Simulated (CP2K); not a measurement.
# CH4BFS (SMILES CSBF) at AM1

What is the energy difference between two shapes of CH4BFS at AM1? 

The calculation is run with CP2K 2026.2.

4 further runs of the same task are left out: 4 set aside as unsound or not needed.

## (1) The structure to begin with

CH4BFS: 8 atoms, total charge 0, spin state singlet. As SMILES, `CSBF`. The shape is that of a GFN2-xTB optimisation. This is one conformer, not always the lowest.

Bond lengths: C1–S2 1.830 Å, S2–B3 1.770 Å, B3–F4 1.318 Å, C1–H5 1.085 Å, C1–H6 1.084 Å, C1–H7 1.084 Å, B3–H8 1.172 Å. Angles: C1–S2–B3 101.9°, S2–B3–F4 119.2°, S2–C1–H5 109.1°, S2–C1–H6 106.9°, S2–C1–H7 109.9°, S2–B3–H8 122.6°, F4–B3–H8 118.2°, H5–C1–H6 109.9°, H5–C1–H7 110.6°, H6–C1–H7 110.3°.

## (2) A single-point energy at AM1

molecule.xyz reads:

```xyz
8

C     -0.566470     1.049600    -0.402120
S      0.940260     0.501060     0.479390
B      0.727260    -1.256200     0.507930
F      1.657480    -2.007570     1.062890
H     -0.424510     0.907660    -1.468610
H     -0.694040     2.103930    -0.183200
H     -1.423920     0.486070    -0.053110
H     -0.216070    -1.784550     0.056820
```

calc.inp reads:

```
&GLOBAL
 PROJECT calc
 RUN_TYPE ENERGY
 PRINT_LEVEL MEDIUM
&END GLOBAL

&FORCE_EVAL
 METHOD Quickstep
 &DFT
  CHARGE 0
  MULTIPLICITY 1
  &QS
   METHOD AM1
   EPS_DEFAULT 1.0E-10
   &SE
    &COULOMB
     CUTOFF [angstrom] 50
     RC_RANGE [angstrom] 0
    &END COULOMB
    &EXCHANGE
     CUTOFF [angstrom] 50
     RC_RANGE [angstrom] 0
    &END EXCHANGE
   &END SE
  &END QS
  &POISSON
   PERIODIC NONE
   POISSON_SOLVER ANALYTIC
  &END POISSON
  # self-consistent field
  &SCF
   SCF_GUESS ATOMIC
   EPS_SCF 1.0E-07
   MAX_SCF 150
   ADDED_MOS 4
   &DIAGONALIZATION
    ALGORITHM STANDARD
   &END DIAGONALIZATION
   &MIXING
    METHOD DIRECT_P_MIXING
    ALPHA 0.4
   &END MIXING
  &END SCF
  &PRINT
   &MOMENTS
    PERIODIC F
    REFERENCE COM
    MAX_MOMENT 1
   &END MOMENTS
   &MO ON
    ENERGIES T
    OCCUPATION_NUMBERS T
    NDIGITS 6
    &EACH
     QS_SCF 0
    &END EACH
    ADD_LAST NUMERIC
   &END MO
   &HIRSHFELD OFF
   &END HIRSHFELD
  &END PRINT
 &END DFT
 &SUBSYS
  # box in angstrom
  &CELL
   ABC [angstrom] 19.1 20.1 18.5
   PERIODIC NONE
  &END CELL
  &TOPOLOGY
   COORD_FILE_NAME molecule.xyz
   COORD_FILE_FORMAT XYZ
   &CENTER_COORDINATES
   &END CENTER_COORDINATES
  &END TOPOLOGY
 &END SUBSYS
&END FORCE_EVAL
```

The run is started by

```
$ OMP_NUM_THREADS=1 cp2k.psmp -i calc.inp -o calc.out
```

The log of the run:

```text
CP2K| version string:                                       CP2K version 2026.2
 CP2K| Input file name                                                  calc.inp

 GLOBAL| Basis set file name                                           BASIS_SET
 GLOBAL| Potential file name                                           POTENTIAL
 GLOBAL| Coordinate file name                                       molecule.xyz
 GLOBAL| Method name                                                        CP2K
 GLOBAL| Project name                                                       calc
 GLOBAL| Run type                                                         ENERGY
 GLOBAL| FFT library                                                       FFTW3
 GLOBAL| Diagonalization library                                       ScaLAPACK
 GLOBAL| Global print level                                               MEDIUM
 GLOBAL| Total number of message passing processes                             1
 GLOBAL| Number of threads for this process                                    1
 GLOBAL| CPU model name                                                  UNKNOWN

 CELL| Volume [angstrom^3]:                                          7102.335000
 CELL| Vector a [angstrom]:      19.100     0.000     0.000   |a| =    19.100000
 CELL| Vector b [angstrom]:       0.000    20.100     0.000   |b| =    20.100000
 CELL| Vector c [angstrom]:       0.000     0.000    18.500   |c| =    18.500000
 CELL| Angle (b,c), alpha [degree]:                                    90.000000
 CELL| Angle (a,c), beta  [degree]:                                    90.000000
 CELL| Angle (a,b), gamma [degree]:                                    90.000000
 CELL| Numerically orthorhombic:                                             YES
 CELL| Periodicity                                                          NONE

 GENERATE|  Preliminary Number of Bonds generated:                             0
 GENERATE|  Achieved consistency in connectivity generation.

                                   2008 - 2015

 SEMIEMPIRICAL|                             Coulomb Integral cutoff/taper values
 SEMIEMPIRICAL| Cutoff [a.u.]                                             94.486
 SEMIEMPIRICAL| Taper  [a.u.]                                             94.486
 SEMIEMPIRICAL| Range  [a.u.]                                              0.000

 SEMIEMPIRICAL|                            Exchange Integral cutoff/taper values
 SEMIEMPIRICAL| Cutoff [a.u.]                                             94.486
 SEMIEMPIRICAL| Taper  [a.u.]                                             94.486
 SEMIEMPIRICAL| Range  [a.u.]                                              0.000

 ATOMIC KIND INFORMATION

  1. Atomic kind: C                                     Number of atoms:       1

     Orbital Basis Set                                             Carbon_STO-6G

       Number of orbital shell sets:                                           2
       Number of orbital shells:                                               2
       Number of primitive Cartesian functions:                               12
       Number of Cartesian basis functions:                                    4
       Number of spherical basis functions:                                    4
       Norm type:                                                              2

     AE Potential information for                                         Carbon
       Gaussian exponent of the core charge distribution:               3.373250
       Electronic configuration (s p d ...):                       2   2   0   0

  2. Atomic kind: S                                     Number of atoms:       1

     Orbital Basis Set                                             Sulfur_STO-6G

       Number of orbital shell sets:                                           2
       Number of orbital shells:                                               2
       Number of primitive Cartesian functions:                               12
       Number of Cartesian basis functions:                                    4
       Number of spherical basis functions:                                    4
       Norm type:                                                              2

     AE Potential information for                                         Sulfur
       Gaussian exponent of the core charge distribution:               1.922338
       Electronic configuration (s p d ...):                       2   4   0   0

  3. Atomic kind: B                                     Number of atoms:       1

     Orbital Basis Set                                              Boron_STO-6G

       Number of orbital shell sets:                                           2
       Number of orbital shells:                                               2
       Number of primitive Cartesian functions:                               12
       Number of Cartesian basis functions:                                    4
       Number of spherical basis functions:                                    4
       Norm type:                                                              2

     AE Potential information for                                          Boron
       Gaussian exponent of the core charge distribution:               2.974420
       Electronic configuration (s p d ...):                       2   1   0   0

  4. Atomic kind: F                                     Number of atoms:       1

     Orbital Basis Set                                           Fluorine_STO-6G

       Number of orbital shell sets:                                           2
       Number of orbital shells:                                               2
       Number of primitive Cartesian functions:                               12
       Number of Cartesian basis functions:                                    4
       Number of spherical basis functions:                                    4
       Norm type:                                                              2

     AE Potential information for                                       Fluorine
       Gaussian exponent of the core charge distribution:               3.858025
       Electronic configuration (s p d ...):                       2   5   0   0

  5. Atomic kind: H                                     Number of atoms:       4

     Orbital Basis Set                                           Hydrogen_STO-6G

       Number of orbital shell sets:                                           1
       Number of orbital shells:                                               1
       Number of primitive Cartesian functions:                                6
       Number of Cartesian basis functions:                                    1
       Number of spherical basis functions:                                    1
       Norm type:                                                              2

     AE Potential information for                                       Hydrogen
       Gaussian exponent of the core charge distribution:              12.500000
       Electronic configuration (s p d ...):                       1   0   0   0

 MOLECULE KIND INFORMATION

 All atoms are their own molecule, skipping detailed information

 TOTAL NUMBERS AND MAXIMUM NUMBERS

  Total number of            - Atomic kinds:                                   5
                             - Atoms:                                          8
                             - Shell sets:                                    12
                             - Shells:                                        12
                             - Primitive Cartesian functions:                 72
                             - Cartesian basis functions:                     20
                             - Spherical basis functions:                     20

  Maximum angular momentum of the orbital basis functions:                     1

 MODULE QUICKSTEP: ATOMIC COORDINATES IN ANGSTROM

   Atom Kind Element         X             Y             Z       Z(eff)     Mass
      1    1 C     6      8.866750     11.051420      9.050740   4.0000  12.0107
      2    2 S    16     10.373480     10.502880      9.932250   6.0000  32.0650
      3    3 B     5     10.160480      8.745620      9.960790   3.0000  10.8110
      4    4 F     9     11.090700      7.994250     10.515750   7.0000  18.9984
      5    5 H     1      9.008710     10.909480      7.984250   1.0000   1.0079
      6    5 H     1      8.739180     12.105750      9.269660   1.0000   1.0079
      7    5 H     1      8.009300     10.487890      9.399750   1.0000   1.0079
      8    5 H     1      9.217150      8.217270      9.509680   1.0000   1.0079

 SCF PARAMETERS         Density guess:                                    ATOMIC
                        --------------------------------------------------------
                        max_scf:                                             150
                        max_scf_history:                                       0
                        max_diis:                                              4
                        --------------------------------------------------------
                        eps_scf:                                        1.00E-07
                        eps_scf_history:                                0.00E+00
                        eps_diis:                                       1.00E-01
                        eps_eigval:                                     1.00E-05
                        --------------------------------------------------------
                        level_shift [a.u.]:                             0.000000
                        added MOs                                         4    0
                        --------------------------------------------------------
                        Mixing method:                           DIRECT_P_MIXING
                        --------------------------------------------------------
                        No outer SCF

 PW_GRID| Information for grid number                                          1
 PW_GRID| Cutoff [a.u.]                                                      1.0
 PW_GRID| spherical cutoff:                                                   NO
 PW_GRID|   Bounds   1             -9       8                Points:          18
 PW_GRID|   Bounds   2             -9       8                Points:          18
 PW_GRID|   Bounds   3             -7       7                Points:          15
 PW_GRID| Volume element (a.u.^3)   9.862         Volume (a.u.^3)     47928.9329
 PW_GRID| Grid span                                                    FULLSPACE

 POISSON| Solver                                                        ANALYTIC
 POISSON| Periodicity                                                       NONE

 Extrapolation method: initial_guess

 Number of electrons:                                                         24
 Number of occupied orbitals:                                                 12
 Number of molecular orbitals:                                                16

 Number of orbital functions:                                                 20
 Number of independent orbital functions:                                     20

 SCF WAVEFUNCTION OPTIMIZATION

  Step     Update method      Time    Convergence         Total energy    Change
  ------------------------------------------------------------------------------
     1 P_Mix/Diag. 0.40E+00    0.0     0.81239956       -29.2879807887 -2.93E+01
     2 P_Mix/Diag. 0.40E+00    0.0     0.49419469       -30.9608786263 -1.67E+00
     3 P_Mix/Diag. 0.40E+00    0.0     0.29990816       -32.1751755490 -1.21E+00
     4 P_Mix/Diag. 0.40E+00    0.0     0.18213525       -32.9854640140 -8.10E-01
     5 P_Mix/Diag. 0.40E+00    0.0     0.11100719       -33.5038131566 -5.18E-01
     6 P_Mix/Diag. 0.40E+00    0.0     0.07391504       -33.8278704843 -3.24E-01
     7 DIIS/Diag.  0.91E-02    0.0     0.14071626       -34.0278413849 -2.00E-01
     8 P_Mix/Diag. 0.40E+00    0.0     0.00113343       -34.3411398659 -3.13E-01
     9 DIIS/Diag.  0.13E-03    0.0     0.00137567       -34.3411422244 -2.36E-06
    10 DIIS/Diag.  0.24E-03    0.0     0.00072139       -34.3411480590 -5.83E-06
    11 DIIS/Diag.  0.36E-03    0.0     0.00014807       -34.3411469149  1.14E-06
    12 DIIS/Diag.  0.30E-03    0.0     0.00014508       -34.3411472074 -2.92E-07
    13 DIIS/Diag.  0.34E-03    0.0     0.00182831       -34.3411468037  4.04E-07
    14 DIIS/Diag.  0.12E-04    0.0     0.00005583       -34.3411489928 -2.19E-06
    15 DIIS/Diag.  0.46E-05    0.0     0.00001969       -34.3411489957 -2.89E-09
    16 DIIS/Diag.  0.84E-06    0.0     0.00000351       -34.3411489962 -4.98E-10
    17 DIIS/Diag.  0.33E-06    0.0     0.00000045       -34.3411489962 -7.14E-12
    18 DIIS/Diag.  0.23E-06    0.0     0.00000071       -34.3411489962 -4.55E-13
    19 DIIS/Diag.  0.10E-06    0.0     0.00000017       -34.3411489962 -3.27E-13
    20 DIIS/Diag.  0.77E-07    0.0     0.00000017       -34.3411489962 -7.82E-14
    21 DIIS/Diag.  0.88E-07    0.0     0.00000014       -34.3411489962  7.11E-15
    22 DIIS/Diag.  0.58E-07    0.0     0.00000010       -34.3411489962 -5.68E-14

  *** SCF run converged in    22 steps ***

  Core-core repulsion energy [eV]:                           1309.37600741952997
  Core Hamiltonian energy [eV]:                             -1505.15291802045022
  Two-electron integral energy [eV]:                        -1477.38655361990527
  Electronic energy [eV]:                                   -2243.84619483040296

  Total energy [eV]:                                         -934.47018741087288

  Atomic reference energy [eV]:                               930.17249234322992
  Heat of formation [kcal/mol]:                               -99.10721052654213

 MO| EIGENVALUES AND OCCUPATION NUMBERS
 MO|
 MO|  Index      Eigenvalue [a.u.]        Eigenvalue [eV]             Occupation
 MO|      1              -1.848103             -50.289433               2.000000
 MO|      2              -1.112076             -30.261126               2.000000
 MO|      3              -0.852717             -23.203598               2.000000
 MO|      4              -0.657278             -17.885447               2.000000
 MO|      5              -0.614599             -16.724077               2.000000
 MO|      6              -0.587514             -15.987062               2.000000
 MO|      7              -0.572604             -15.581351               2.000000
 MO|      8              -0.545122             -14.833524               2.000000
 MO|      9              -0.513412             -13.970643               2.000000
 MO|     10              -0.472891             -12.868029               2.000000
 MO|     11              -0.391599             -10.655947               2.000000
 MO|     12              -0.356073              -9.689236               2.000000
 MO|     13               0.009636               0.262209               0.000000
 MO|     14               0.037749               1.027200               0.000000
 MO|     15               0.049871               1.357047               0.000000
 MO|     16               0.141075               3.838852               0.000000
 MO| Sum:                                                              24.000000
 MO| E(Fermi):           -0.356073 a.u.         -9.689236 eV
 MO| Band gap:            0.365709 a.u.          9.951445 eV

 POPULATION ANALYSIS

  # Atom   Element   Kind        Atomic population                    Net charge
       1      C         1                 4.272717                     -0.272717
       2      S         2                 6.027607                     -0.027607
       3      B         3                 2.879095                      0.120905
       4      F         4                 7.129193                     -0.129193
       5      H         5                 0.900530                      0.099470
       6      H         5                 0.884201                      0.115799
       7      H         5                 0.901457                      0.098543
       8      H         5                 1.005201                     -0.005201
 # Total charge                          24.000000                     -0.000000

 SE_DIPOLE| Dipole type                                             non-periodic
 SE_DIPOLE| Moment [a.u.]           0.79372047      -0.06590586       0.43145212
 SE_DIPOLE| Moment [Debye]          2.01743601      -0.16751597       1.09664181
 SE_DIPOLE| Derivative [a.u.]       0.00000000       0.00000000       0.00000000

 ENERGY| Total FORCE_EVAL ( QS ) energy [hartree]            -34.341148996203003

 MEMORY| Estimated peak process memory [MiB]                                 138

 -------------------------------------------------------------------------------
 ----                             MULTIGRID INFO                            ----
 -------------------------------------------------------------------------------
 total grid count     :          2970              cutoff [a.u.]            1.00

 -------------------------------------------------------------------------------
 -                                                                             -
 -                                T I M I N G                                  -
 -                                                                             -
 -------------------------------------------------------------------------------
 SUBROUTINE                       CALLS  ASD         SELF TIME        TOTAL TIME
                                MAXIMUM       AVERAGE  MAXIMUM  AVERAGE  MAXIMUM
 CP2K                                 1  1.0    0.003    0.003    0.031    0.031
 qs_energies                          1  2.0    0.000    0.000    0.023    0.023
 scf_env_do_scf                       1  3.0    0.000    0.000    0.022    0.022
 scf_env_do_scf_inner_loop           22  4.0    0.001    0.001    0.022    0.022
 qs_scf_new_mos                      22  5.0    0.000    0.000    0.015    0.015
 calculate_dm_sparse                 22  6.0    0.000    0.000    0.010    0.010
 cp_dbcsr_plus_fm_fm_t               22  7.0    0.000    0.000    0.009    0.009
 dbcsr_multiply_generic              22  8.0    0.001    0.001    0.007    0.007
 qs_ks_update_qs_env                 22  5.0    0.000    0.000    0.005    0.005
 rebuild_ks_matrix                   22  6.0    0.000    0.000    0.004    0.004
 build_se_fock_matrix                22  7.0    0.000    0.000    0.004    0.004
 make_m2s                            44  9.0    0.000    0.000    0.004    0.004
 build_fock_matrix_coulomb           22  8.0    0.001    0.001    0.003    0.003
 qs_init_subsys                       1  2.0    0.000    0.000    0.003    0.003
 dbcsr_finalize                     387 10.2    0.001    0.001    0.002    0.002
 -------------------------------------------------------------------------------

 -------------------------------------------------------------------------------
```

It took 0.22 s on 1 thread of Arm Neoverse V2, shared host.

[end of part 1 of 2]
